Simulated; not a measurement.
# In4SbAs3: the cell at several levels of theory, part 2 of 2

The system is In4SbAs3 as one 8-atom ordering (R3m) on the zincblende lattice, a generated structure that needn't be the ground state.

Plane waves. The steps go on from the part before.

### Step 3. Relaxing with r2SCAN

Start: the result of step 2.

Contents of input.yaml:

```yaml
crystal:
  lattice:
    - [2.2282899419, 1.2865037978, 14.5594208162]
    - [-2.2282899419, 1.2865037978, 14.5594208162]
    - [0.0, -2.5730075956, 14.5594208162]
  atoms:
    - { symbol: As, position: [0.0025093858, 0.0025093858, 0.0025093858] }
    - { symbol: As, position: [0.7500748482, 0.7500748482, 0.7500748482] }
    - { symbol: As, position: [0.4977172528, 0.4977172528, 0.4977172528] }
    - { symbol: Sb, position: [0.2495431299, 0.2495431299, 0.2495431299] }
    - { symbol: In, position: [0.6886480513, 0.6886480513, 0.6886480513] }
    - { symbol: In, position: [0.4362336918, 0.4362336918, 0.4362336918] }
    - { symbol: In, position: [0.1838872762, 0.1838872762, 0.1838872762] }
    - { symbol: In, position: [0.941386364, 0.941386364, 0.941386364] }
kpoints:
  mp_grid: { grid: [6, 6, 6] }
hamiltonian:
  xc: r2scan
scf:
  occupations: { method: fermi_dirac, width: 0.02 }
relax:
  f_tol: 0.005
  cell: {}
```

Run with:

```console
$ dft run input.yaml --threads 4 --pin off --max-ram 6451MiB --backend cpu --events-out ev --progress --plain --runs-dir out
```

What it wrote:

```text
Warning: RAYON_NUM_THREADS=4 ignored (pool sized by the plan → 4); use --threads N
basis.fft_grid_basis auto: the FFT boxes are laid along the combinations [[1, 0, -1], [0, 1, -1], [0, 0, 1]] of the cell's own vectors, 4.457, 4.457 and 14.785 Å long. The dense box has 36×36×108 points. Along the cell's own vectors, as sized, it would have 108×108×108, 9.00 times as many. Of the 6 symmetry operations that the crystal satisfies within crystal.symmetry.tolerance (time reversal apart; of a slab, those that keep its plane) the dense box along the cell's own vectors carries 6, and the one as laid loses 4 of those. basis.fft_grid_basis: typed keeps the cell's own vectors: state it where this run's energies or levels are differenced outside the engine with another run's, or held beside a run that keeps those vectors.
Engine: dft, aarch64-unknown-linux-gnu
Pseudopotentials: kind: paw
Pseudopotential: As, paw, valence charge 15, recommended cutoff 500 eV (meta_gga), As.paw
Pseudopotential: Sb, paw, valence charge 15, recommended cutoff 500 eV (meta_gga), Sb.paw
Pseudopotential: In, paw, valence charge 13, recommended cutoff 500 eV (meta_gga), In.paw
Functional definition: r2SCAN
  parameter k0 = 0.174
  parameter k1 = 0.065
  parameter a1 = 4.9479
  exchange = r2scan_x(k0 = k0, k1 = k1, a1 = a1)
  correlation = r2scan_c
Crystal: 8 atoms, lattice volume = 250.425 Å³
Basis set: ecut = 500 eV, 6371 PW (Γ), FFT grids on a1−a3, a2−a3, a3, exchange–correlation on 144×144×432 points (64 copies of the dense FFT grid, shifted against one another)
Bands: 68, of which v1, the nominal top of the filled ones, is band 56 counted from 1 (55 counted from 0)
Symmetry: 6 space group operations
Space group: R3m (ITA 160), of the structure as read, at distance tolerance 6.3e-5 Å
k-points: 32 of 216 (time reversal used)
Non-local potential: As, projectors of the file, l = 0: 2, l = 1: 2, l = 2: 3, l = 3: 1
Non-local potential: Sb, projectors of the file, l = 0: 2, l = 1: 2, l = 2: 2, l = 3: 2
Non-local potential: In, projectors of the file, l = 0: 2, l = 1: 2, l = 2: 2, l = 3: 2
PAW form: soft (Blöchl's): semilocal exchange-correlation on the pseudo side does not see the compensation charge
PAW frozen core: As, regenerated for the run's functional (the file was generated under x = pbe(κ = 0.804, μ = 0.2195149727645171), c = pbe(β = 0.06672455060314922))
PAW frozen core: Sb, regenerated for the run's functional (the file was generated under x = pbe(κ = 0.804, μ = 0.2195149727645171), c = pbe(β = 0.06672455060314922))
PAW frozen core: In, regenerated for the run's functional (the file was generated under x = pbe(κ = 0.804, μ = 0.2195149727645171), c = pbe(β = 0.06672455060314922))
PAW one-centre angular grid: As, 590 points (default); XC on 160 Gauss nodes
PAW one-centre angular grid: Sb, 590 points (default); XC on 160 Gauss nodes
PAW one-centre angular grid: In, 590 points (default); XC on 289 of its mesh's 2783 points in the sphere
Initial density: superposition of atomic densities (neutral atoms: chi_scale 0, normalization atom), corrected by the library's trained network
Initial wavefunctions: pseudopotential atomic-orbital guess
Functional: x = r2scan, c = r2scan; τ floored in thin density (d = 2e-4 eV/Å³)
SCF iter   1: F=—  HF=-43542.706120 eV  |F-HF|=—  |Δ(HF+E_count)|=         —  Δρ=5.91e-3  dr2=6.86e-2  dr2_τ=2.48e-2  ethr=1.77e-3  ⟨swp⟩=6.5  Hψ=8895  notcnv=0  defer=2
preconditioner: auto → LDOS  [metal: Δε(μ)=0.034 eV  Ē_g=14.300 eV  σ=0.020 eV  W_gap=0.39  n_scr=58 (ndim 8)  ℏωp=19.9 eV  f_vac=0.124  D(μ)=0.85/eV (n_scr^D=2)  β→1.0]
SCF iter   2: F=—  HF=-43542.741427 eV  |F-HF|=—  |Δ(HF+E_count)|=   3.53e-2  Δρ=3.20e-3  dr2=3.23e-2  dr2_τ=2.60e-4  ethr=6.13e-5  ⟨swp⟩=3.0  Hψ=4696  notcnv=0  defer=195
SCF iter   3: F=—  HF=-43542.725403 eV  |F-HF|=—  |Δ(HF+E_count)|=   1.60e-2  Δρ=7.07e-4  dr2=4.57e-3  dr2_τ=2.53e-5  ethr=2.88e-5  ⟨swp⟩=3.1  Hψ=4153  notcnv=0  defer=99
automatic band count: iteration 3 solves 65 bands in place of 68: the levels show a gap, and the empty bands left out lie too high to hold charge; the band table lists the bands solved (type scf.n_extra_bands for more)
SCF iter   4: F=—  HF=-43542.724862 eV  |F-HF|=—  |Δ(HF+E_count)|=   5.42e-4  Δρ=3.62e-4  dr2=1.74e-3  dr2_τ=1.06e-5  ethr=4.08e-6  ⟨swp⟩=2.7  Hψ=3321  notcnv=0  defer=99
SCF iter   5: F=—  HF=-43542.724561 eV  |F-HF|=—  |Δ(HF+E_count)|=   3.01e-4  Δρ=1.17e-4  dr2=1.17e-4  dr2_τ=4.30e-7  ethr=1.56e-6  ⟨swp⟩=2.0  Hψ=2256  notcnv=0  defer=99
SCF iter   6: F=—  HF=-43542.724548 eV  |F-HF|=—  |Δ(HF+E_count)|=   1.23e-5  Δρ=2.43e-5  dr2=3.85e-6  dr2_τ=3.36e-8  ethr=1.05e-7  ⟨swp⟩=2.0  Hψ=2365  notcnv=0  defer=99
SCF iter   7: F=—  HF=-43542.724559 eV  |F-HF|=—  |Δ(HF+E_count)|=   1.10e-5  Δρ=7.30e-6  dr2=3.82e-7  dr2_τ=5.31e-9  ethr=3.44e-9  ⟨swp⟩=2.6  Hψ=3554  notcnv=0  defer=99
SCF iter   8: F=-43542.724559 eV  HF=-43542.724559 eV  |F-HF|=6.30e-9  |Δ(HF+E_count)|=   5.57e-8  Δρ=3.21e-6  dr2=4.56e-8  dr2_τ=1.12e-9  ethr=8.93e-11  ⟨swp⟩=5.0  Hψ=7240  notcnv=0
SCF 1 converged in 8 iterations: F = -43542.724559 eV  dr2 = 4.56e-8
relax step   1: F+E_penalty+E_count = -43542.72455938 eV  Δ(F+E_penalty+E_count) = +0.000e0 eV  max|allowed force component| = 4.292e-2 eV/Å  Δτ_max = 0.0000 Å  P = -1.821 GPa  Ω = 250.425 Å³  (8 SCF iters, dr2 threshold 1.00e-7 eV, accepted)
Crystal: 8 atoms, lattice volume = 233.408 Å³
Basis set: ecut = 500 eV, 5871 PW (Γ), FFT grids on a1−a3, a2−a3, a3, exchange–correlation on 144×144×432 points (64 copies of the dense FFT grid, shifted against one another)
Initial density: handed on by an earlier stage of this run
Initial wavefunctions: those handed on with the density
iter 1 solved again at ethr=1.99e-5 eV; its pass at ethr=3.10e-3 eV (dr2=2.23e-2 eV) is discarded
SCF iter   1: F=—  HF=-43542.418575 eV  |F-HF|=—  |Δ(HF+E_count)|=         —  Δρ=1.73e-3  dr2=2.13e-2  dr2_τ=1.17e-1  ethr=1.99e-5  ⟨swp⟩=3.1  Hψ=10104  notcnv=0
automatic band count: iteration 1 solves 65 bands in place of 68: the levels show a gap, and the empty bands left out lie too high to hold charge; the band table lists the bands solved (type scf.n_extra_bands for more)
preconditioner: auto → LDOS  [insulator: Δε(μ)=0.134 eV  Ē_g=13.963 eV  σ=0.020 eV  W_gap=0.82  n_scr=58 (ndim 8)  ℏωp=20.6 eV  f_vac=0.082  D(μ)=0.42/eV (n_scr^D=2)  ε∞_Penn≈3.2  β→1.0]
SCF iter   2: F=—  HF=-43542.746122 eV  |F-HF|=—  |Δ(HF+E_count)|=   3.28e-1  Δρ=1.93e-3  dr2=6.84e-2  dr2_τ=2.29e-4  ethr=1.90e-5  ⟨swp⟩=5.2  Hψ=4625  notcnv=0  defer=5  recentre
SCF iter   3: F=—  HF=-43542.735922 eV  |F-HF|=—  |Δ(HF+E_count)|=   1.02e-2  Δρ=1.31e-3  dr2=8.99e-3  dr2_τ=3.03e-5  ethr=1.90e-5  ⟨swp⟩=6.3  Hψ=6174  notcnv=0  defer=182
automatic band count: iteration 3 solves 68 bands in place of 65: the levels no longer show a gap clear of their residuals, so the SCF keeps every band
SCF iter   4: F=—  HF=-43542.736936 eV  |F-HF|=—  |Δ(HF+E_count)|=   1.01e-3  Δρ=8.27e-4  dr2=5.15e-3  dr2_τ=6.58e-5  ethr=8.03e-6  ⟨swp⟩=2.9  Hψ=3574  notcnv=0  defer=186
SCF iter   5: F=—  HF=-43542.735530 eV  |F-HF|=—  |Δ(HF+E_count)|=   1.41e-3  Δρ=3.29e-4  dr2=3.63e-4  dr2_τ=4.83e-6  ethr=4.60e-6  ⟨swp⟩=3.0  Hψ=3965  notcnv=0  defer=186
SCF iter   6: F=—  HF=-43542.735482 eV  |F-HF|=—  |Δ(HF+E_count)|=   4.86e-5  Δρ=1.30e-4  dr2=8.79e-5  dr2_τ=8.21e-7  ethr=3.24e-7  ⟨swp⟩=3.0  Hψ=3800  notcnv=0  defer=186
SCF iter   7: F=—  HF=-43542.735468 eV  |F-HF|=—  |Δ(HF+E_count)|=   1.33e-5  Δρ=5.68e-5  dr2=2.15e-5  dr2_τ=1.41e-7  ethr=7.85e-8  ⟨swp⟩=2.0  Hψ=2343  notcnv=0  defer=186
SCF iter   8: F=—  HF=-43542.735465 eV  |F-HF|=—  |Δ(HF+E_count)|=   3.28e-6  Δρ=1.17e-5  dr2=8.41e-7  dr2_τ=9.54e-9  ethr=1.92e-8  ⟨swp⟩=2.0  Hψ=2421  notcnv=0  defer=186
SCF iter   9: F=-43542.735465 eV  HF=-43542.735465 eV  |F-HF|=3.41e-9  |Δ(HF+E_count)|=   3.50e-8  Δρ=5.61e-6  dr2=9.46e-8  dr2_τ=1.88e-9  ethr=7.14e-10  ⟨swp⟩=4.1  Hψ=6886  notcnv=0
SCF 2 converged in 9 iterations: F = -43542.735465 eV  dr2 = 9.46e-8
relax step   2: F+E_penalty+E_count = -43542.73546497 eV  Δ(F+E_penalty+E_count) = -1.091e-2 eV  max|allowed force component| = 1.127e-1 eV/Å  Δτ_max = 0.0079 Å  P = +1.881 GPa  Ω = 233.408 Å³  energy of the carried Pulay correction = +1.357e-3 eV  (9 SCF iters, dr2 threshold 8.00e-7 eV, accepted)
Crystal: 8 atoms, lattice volume = 241.741 Å³
Basis set: ecut = 500 eV, 6071 PW (Γ), FFT grids on a1−a3, a2−a3, a3, exchange–correlation on 144×144×432 points (64 copies of the dense FFT grid, shifted against one another)
iter 1 solved again at ethr=6.09e-6 eV; its pass at ethr=3.10e-3 eV (dr2=6.82e-3 eV) is discarded
SCF iter   1: F=—  HF=-43542.688737 eV  |F-HF|=—  |Δ(HF+E_count)|=         —  Δρ=1.09e-3  dr2=6.58e-3  dr2_τ=3.52e-2  ethr=6.09e-6  ⟨swp⟩=3.2  Hψ=10228  notcnv=0
automatic band count: iteration 1 solves 65 bands in place of 68: the levels show a gap, and the empty bands left out lie too high to hold charge; the band table lists the bands solved (type scf.n_extra_bands for more)
preconditioner: auto → LDOS  [insulator: Δε(μ)=0.345 eV  Ē_g=13.803 eV  σ=0.020 eV  W_gap=0.57  n_scr=58 (ndim 8)  ℏωp=20.3 eV  f_vac=0.113  D(μ)=1.01/eV (n_scr^D=2)  ε∞_Penn≈3.2  β→1.0]
SCF iter   2: F=—  HF=-43542.781357 eV  |F-HF|=—  |Δ(HF+E_count)|=   9.26e-2  Δρ=1.19e-3  dr2=9.81e-3  dr2_τ=1.38e-4  ethr=5.88e-6  ⟨swp⟩=4.0  Hψ=4230  notcnv=0
SCF iter   3: F=—  HF=-43542.779320 eV  |F-HF|=—  |Δ(HF+E_count)|=   2.04e-3  Δρ=5.03e-4  dr2=1.11e-3  dr2_τ=6.48e-6  ethr=5.88e-6  ⟨swp⟩=5.0  Hψ=5175  notcnv=0  defer=183
automatic band count: iteration 3 solves 68 bands in place of 65: the levels no longer show a gap clear of their residuals, so the SCF keeps every band
SCF iter   4: F=—  HF=-43542.779420 eV  |F-HF|=—  |Δ(HF+E_count)|=   1.00e-4  Δρ=2.47e-4  dr2=7.07e-4  dr2_τ=7.59e-6  ethr=9.93e-7  ⟨swp⟩=2.0  Hψ=3918  notcnv=0  defer=183
SCF iter   5: F=—  HF=-43542.779284 eV  |F-HF|=—  |Δ(HF+E_count)|=   1.37e-4  Δρ=1.08e-4  dr2=7.50e-5  dr2_τ=8.35e-7  ethr=6.31e-7  ⟨swp⟩=2.0  Hψ=2417  notcnv=0  defer=183
SCF iter   6: F=—  HF=-43542.779269 eV  |F-HF|=—  |Δ(HF+E_count)|=   1.41e-5  Δρ=3.91e-5  dr2=3.65e-6  dr2_τ=6.98e-8  ethr=6.70e-8  ⟨swp⟩=2.8  Hψ=3513  notcnv=0  defer=183
SCF iter   7: F=—  HF=-43542.779269 eV  |F-HF|=—  |Δ(HF+E_count)|=   3.29e-7  Δρ=1.48e-5  dr2=9.62e-7  dr2_τ=9.71e-9  ethr=3.26e-9  ⟨swp⟩=2.0  Hψ=3147  notcnv=0  defer=183
SCF iter   8: F=-43542.779269 eV  HF=-43542.779269 eV  |F-HF|=4.28e-8  |Δ(HF+E_count)|=   1.37e-7  Δρ=4.84e-6  dr2=9.13e-8  dr2_τ=1.18e-9  ethr=7.14e-10  ⟨swp⟩=4.0  Hψ=6265  notcnv=0
SCF 3 converged in 8 iterations: F = -43542.779269 eV  dr2 = 9.13e-8
relax step   3: F+E_penalty+E_count = -43542.77926898 eV  Δ(F+E_penalty+E_count) = -4.380e-2 eV  max|allowed force component| = 1.814e-2 eV/Å  Δτ_max = 0.0113 Å  P = -0.120 GPa  Ω = 241.741 Å³  energy of the carried Pulay correction = +6.810e-4 eV  (8 SCF iters, dr2 threshold 8.00e-7 eV, accepted)
Crystal: 8 atoms, lattice volume = 241.241 Å³
iter 1 solved again at ethr=1.03e-7 eV; its pass at ethr=3.10e-3 eV (dr2=1.16e-4 eV) is discarded
SCF iter   1: F=—  HF=-43542.778689 eV  |F-HF|=—  |Δ(HF+E_count)|=         —  Δρ=2.02e-4  dr2=1.12e-4  dr2_τ=7.09e-4  ethr=1.03e-7  ⟨swp⟩=3.2  Hψ=9444  notcnv=0  defer=1
preconditioner: auto → LDOS  [metal: Δε(μ)=0.033 eV  Ē_g=14.386 eV  σ=0.020 eV  W_gap=0.39  n_scr=58 (ndim 8)  ℏωp=20.3 eV  f_vac=0.104  D(μ)=0.87/eV (n_scr^D=2)  β→1.0]
SCF iter   2: F=—  HF=-43542.779635 eV  |F-HF|=—  |Δ(HF+E_count)|=   9.46e-4  Δρ=2.20e-4  dr2=3.35e-4  dr2_τ=8.25e-6  ethr=1.00e-7  ⟨swp⟩=3.0  Hψ=4008  notcnv=0  recentre
SCF iter   3: F=—  HF=-43542.779552 eV  |F-HF|=—  |Δ(HF+E_count)|=   8.23e-5  Δρ=7.74e-5  dr2=1.40e-5  dr2_τ=1.29e-7  ethr=1.00e-7  ⟨swp⟩=2.0  Hψ=3490  notcnv=0
SCF iter   4: F=—  HF=-43542.779562 eV  |F-HF|=—  |Δ(HF+E_count)|=   1.01e-5  Δρ=2.01e-5  dr2=1.56e-6  dr2_τ=5.68e-8  ethr=1.25e-8  ⟨swp⟩=2.0  Hψ=3490  notcnv=0
SCF iter   5: F=—  HF=-43542.779563 eV  |F-HF|=—  |Δ(HF+E_count)|=   1.98e-7  Δρ=1.23e-5  dr2=2.00e-6  dr2_τ=1.81e-8  ethr=1.39e-9  ⟨swp⟩=2.2  Hψ=3971  notcnv=0
SCF iter   6: F=—  HF=-43542.779562 eV  |F-HF|=—  |Δ(HF+E_count)|=   4.21e-7  Δρ=4.49e-6  dr2=1.21e-7  dr2_τ=1.23e-9  ethr=1.39e-9  ⟨swp⟩=2.0  Hψ=2633  notcnv=0
SCF iter   7: F=-43542.779562 eV  HF=-43542.779562 eV  |F-HF|=8.75e-9  |Δ(HF+E_count)|=   2.32e-8  Δρ=1.32e-6  dr2=1.24e-8  dr2_τ=9.54e-11  ethr=3.56e-11  ⟨swp⟩=5.0  Hψ=7623  notcnv=0
SCF 4 converged in 7 iterations: F = -43542.779562 eV  dr2 = 1.24e-8
relax step   4: F+E_penalty+E_count = -43542.77956211 eV  Δ(F+E_penalty+E_count) = -2.931e-4 eV  max|allowed force component| = 5.252e-3 eV/Å  Δτ_max = 0.0035 Å  P = -0.010 GPa  Ω = 241.241 Å³  energy of the carried Pulay correction = +7.210e-4 eV  (7 SCF iters, dr2 threshold 3.98e-8 eV, accepted)
Crystal: 8 atoms, lattice volume = 241.192 Å³
iter 1 solved again at ethr=4.96e-9 eV; its pass at ethr=3.10e-3 eV (dr2=5.55e-6 eV) is discarded
SCF iter   1: F=—  HF=-43542.779549 eV  |F-HF|=—  |Δ(HF+E_count)|=         —  Δρ=3.81e-5  dr2=5.44e-6  dr2_τ=2.25e-5  ethr=4.96e-9  ⟨swp⟩=2.2  Hψ=8338  notcnv=0
preconditioner: auto → LDOS  [metal: Δε(μ)=0.034 eV  Ē_g=14.387 eV  σ=0.020 eV  W_gap=0.40  n_scr=58 (ndim 8)  ℏωp=20.3 eV  f_vac=0.104  D(μ)=0.86/eV (n_scr^D=2)  β→1.0]
SCF iter   2: F=—  HF=-43542.779576 eV  |F-HF|=—  |Δ(HF+E_count)|=   2.69e-5  Δρ=3.66e-5  dr2=1.05e-5  dr2_τ=1.94e-7  ethr=4.85e-9  ⟨swp⟩=2.8  Hψ=3969  notcnv=0
SCF iter   3: F=—  HF=-43542.779574 eV  |F-HF|=—  |Δ(HF+E_count)|=   2.32e-6  Δρ=1.06e-5  dr2=4.50e-7  dr2_τ=5.20e-9  ethr=4.85e-9  ⟨swp⟩=2.0  Hψ=3330  notcnv=0
SCF iter   4: F=—  HF=-43542.779574 eV  |F-HF|=—  |Δ(HF+E_count)|=   4.99e-8  Δρ=4.67e-6  dr2=1.95e-7  dr2_τ=4.42e-9  ethr=4.02e-10  ⟨swp⟩=2.0  Hψ=3330  notcnv=0
SCF iter   5: F=—  HF=-43542.779574 eV  |F-HF|=—  |Δ(HF+E_count)|=   2.77e-8  Δρ=1.14e-6  dr2=2.76e-8  dr2_τ=4.36e-10  ethr=1.74e-10  ⟨swp⟩=2.0  Hψ=3330  notcnv=0
SCF iter   6: F=-43542.779574 eV  HF=-43542.779574 eV  |F-HF|=9.31e-10  |Δ(HF+E_count)|=   4.41e-9  Δρ=3.70e-7  dr2=1.19e-9  dr2_τ=2.81e-11  ethr=1.54e-12  ⟨swp⟩=3.4  Hψ=8901  notcnv=0
SCF 5 converged in 6 iterations: F = -43542.779574 eV  dr2 = 1.19e-9
relax step   5: F+E_penalty+E_count = -43542.77957371 eV  Δ(F+E_penalty+E_count) = -1.161e-5 eV  max|allowed force component| = 2.651e-4 eV/Å  Δτ_max = 0.0010 Å  P = -0.000 GPa  Ω = 241.192 Å³  energy of the carried Pulay correction = +7.248e-4 eV  (6 SCF iters, dr2 threshold 1.72e-9 eV, accepted)
Initial wavefunctions: pseudopotential atomic-orbital guess (no wavefunctions were taken with the density)
iter 1 solved again at ethr=8.42e-8 eV; its pass at ethr=3.10e-3 eV (dr2=9.43e-5 eV) is discarded
SCF iter   1: F=—  HF=-43542.778929 eV  |F-HF|=—  |Δ(HF+E_count)|=         —  Δρ=2.18e-5  dr2=1.49e-7  dr2_τ=9.07e-7  ethr=8.42e-8  ⟨swp⟩=3.2  Hψ=14712  notcnv=0
preconditioner: auto → LDOS  [metal: Δε(μ)=0.034 eV  Ē_g=14.387 eV  σ=0.020 eV  W_gap=0.40  n_scr=58 (ndim 8)  ℏωp=20.3 eV  f_vac=0.104  D(μ)=0.87/eV (n_scr^D=2)  β→1.0]
SCF iter   2: F=—  HF=-43542.778938 eV  |F-HF|=—  |Δ(HF+E_count)|=   8.41e-6  Δρ=4.29e-6  dr2=3.69e-8  dr2_τ=7.16e-10  ethr=1.33e-10  ⟨swp⟩=2.4  Hψ=4152  notcnv=0
SCF iter   3: F=—  HF=-43542.778938 eV  |F-HF|=—  |Δ(HF+E_count)|=   2.04e-8  Δρ=1.79e-6  dr2=1.50e-8  dr2_τ=1.55e-10  ethr=3.29e-11  ⟨swp⟩=2.0  Hψ=3970  notcnv=0
SCF iter   4: F=—  HF=-43542.778938 eV  |F-HF|=—  |Δ(HF+E_count)|=   4.42e-9  Δρ=6.26e-7  dr2=1.31e-9  dr2_τ=1.19e-11  ethr=1.34e-11  ⟨swp⟩=2.0  Hψ=3964  notcnv=0
SCF iter   5: F=-43542.778938 eV  HF=-43542.778938 eV  |F-HF|=2.91e-11  |Δ(HF+E_count)|=  6.55e-10  Δρ=1.30e-7  dr2=6.24e-11  dr2_τ=1.83e-12  ethr=1.00e-12  ⟨swp⟩=3.6  Hψ=9203  notcnv=0
SCF 6 converged in 5 iterations: F = -43542.778938 eV  dr2 = 6.24e-11
relax step   6: F+E_penalty+E_count = -43542.77893761 eV  Δ(F+E_penalty+E_count) = +6.361e-4 eV  max|allowed force component| = 2.906e-4 eV/Å  Δτ_max = 0.0000 Å  P = -0.003 GPa  Ω = 241.192 Å³  stress off target by 4.36e-3 GPa  SCF on the basis re-selected at this cell (its energy is not comparable with the rows above)  (5 SCF iters)
basis re-selected at this cell: Δ(F+E_penalty+E_count) = +6.361e-4 eV, ΔP = -0.003 GPa vs the last step (what re-selecting the basis moved, of the pressure what is left beyond the Pulay correction that the steps carried, after the strain that the cell walked since its last selection, with what the two solves' SCF thresholds leave and, on support functions, any second-order correction that the steps lacked; it is no measure of the basis error at this ecutwfc). This SCF's stress stands 4.36e-3 GPa from its target on what of the cell is left free (relax.cell.stress_tol is 5.00e-2 GPa) and its largest allowed force component is 2.91e-4 eV/Å (relax.f_tol is 5.00e-3 eV/Å): within both
SCF converged after 5 iterations
Free energy (F): -43542.778938 eV
Harris-Foulkes:  -43542.778938 eV  (|F-HF|=2.91e-11)
Internal energy: -43542.777827 eV  (E = F + TS)
E sigma→0 (E₀):  -43542.778382 eV
Entropy (-TS):   -0.001111 eV (-0.139 meV/atom)
Fermi energy:    7.451233 eV
--- Per-component energies (eV) ---
  E_band       = -1312.398888
  E_kinetic    = 1486.601410
  E_local      = -13303.490795  (includes V_loc(G=0)·N_el)
  E_nonlocal   = -174.530139
  E_hartree    = 6257.078039
  E_xc         = -1151.522471
  E_vxc        = -779.680268  (∫ρ·V_xc dr)
  E_paw        = -26887.016406  (= ΣΔE_a)
  E_vpaw       = -1105.094864  (= ΣTr[D̂ρ^β])
  E_aug_tail   = 0.000010  (compensation charges beyond the density's cutoff)
  E_vtau       = 49.640016  (kinetic-family band-sum trace: ∫τ·v_τ [+ j·A + Jᵃ·Aᵃ] dr)
  E_ewald      = -9769.893473
  E_core_change = -0.004003  (= ΣΔE_core)
  E_smearing   = -0.001111  (= −TS)
  E_closure    = 0.000000  (closes the sum)
  Σ components = -43542.778938   (vs F -43542.778938, Δ=0.00e0)
--- Forces (eV/Å), atoms counted from 1 ---
  atom   1  As     0.00000000     0.00000000     0.00029124
  atom   2  As     0.00000000     0.00000000    -0.00008908
  atom   3  As     0.00000000     0.00000000    -0.00026974
  atom   4  Sb     0.00000000     0.00000000    -0.00006380
  atom   5  In     0.00000000    -0.00000000     0.00010542
  atom   6  In     0.00000000    -0.00000000     0.00000120
  atom   7  In     0.00000000    -0.00000000    -0.00003145
  atom   8  In     0.00000000    -0.00000000     0.00006112
  max |Σ_I F_I| component: 4.92e-6 eV/Å
--- Stress (GPa, compression-positive) ---
       -0.002794       0.000000      -0.000000
        0.000000      -0.002794      -0.000000
       -0.000000      -0.000000      -0.004360
  P = ⅓ Tr σ = -0.0033 GPa (-0.033 kbar)
--- Relaxed structure (5 steps of the walk, 5 accepted, 1 SCFs on fresh bases) ---
  F+E_penalty+E_count = -43542.77893761 eV   max|allowed force component| = 2.906e-4 eV/Å   (the final SCF, on the basis selected at the relaxed cell)
  cell:  # Å, volume = 241.1925 Å³
    - [2.200637967283593, 1.2705389228000903, 14.377253123392515]
    - [-2.200637967283593, 1.2705389228000903, 14.377253123392515]
    - [4.5355452436111016e-33, -2.541077845600184, 14.377253123392515]
  atoms:
    - { symbol: As, position: [0.0025533847571562423, 0.0025533847571562423, 0.002553384757156242] }
    - { symbol: As, position: [0.750101969086214, 0.750101969086214, 0.7501019690862138] }
    - { symbol: As, position: [0.49769186440215235, 0.49769186440215235, 0.4976918644021523] }
    - { symbol: Sb, position: [0.24951413421446542, 0.24951413421446542, 0.2495141342144654] }
    - { symbol: In, position: [0.6886523787936163, 0.6886523787936163, 0.6886523787936163] }
    - { symbol: In, position: [0.4362144358043808, 0.4362144358043808, 0.43621443580438074] }
    - { symbol: In, position: [0.18387699953868822, 0.18387699953868822, 0.1838769995386882] }
    - { symbol: In, position: [0.9413948334033267, 0.9413948334033267, 0.9413948334033267] }
```

It took 5.1 min on 4 threads of Arm Neoverse N1, shared host; peak memory 1.6 GiB.

Step by step:

| step | energy change (meV/atom) | largest force (eV/Å) | pressure (GPa) | volume (Å³/atom) |
| --- | --- | --- | --- | --- |
| 1 | 0.0 | 0.0429 | -1.82 | 31.303 |
| 2 | -1.4 | 0.1127 | 1.88 | 29.176 |
| 3 | -6.8 | 0.0181 | -0.12 | 30.218 |
| 4 | -6.9 | 0.0053 | -0.01 | 30.155 |
| 5 | -6.9 | 0.0003 | 0.00 | 30.149 |
| 6 | -6.8 | 0.0003 | 0.00 | 30.149 |

Step 6 solves the same cell on a plane-wave basis chosen anew, so the energy can jump there without a move.

The table lists every geometry solved, with passes on a fresh basis, whose energies don't compare exactly with the rows above.

|  | before | after | change |
| --- | --- | --- | --- |
| a (Å) | 4.457 | 4.401 | -1.24 % |
| c (Å) | 43.678 | 43.132 | -1.25 % |
| volume (Å³/atom) | 31.303 | 30.149 | -3.69 % |
| shortest distance (Å) | 2.670 | 2.638 | -1.19 % |
| space group | R3m | R3m | same |

### Step 4. The cells side by side

What follows sums up all 2 parts.

```
 level  a (Å)   c (Å)  volume (Å³/atom)  space group  SCF geometries
   PBE  4.457  43.678            31.303          R3m               6
r2SCAN  4.401  43.132            30.149          R3m               6
```

The first relaxation changed the volume by +12.2 % from the start. r2SCAN gives the smallest cell and PBE the largest; they differ by 3.8 % in volume, a mean of 1.3 % in length.
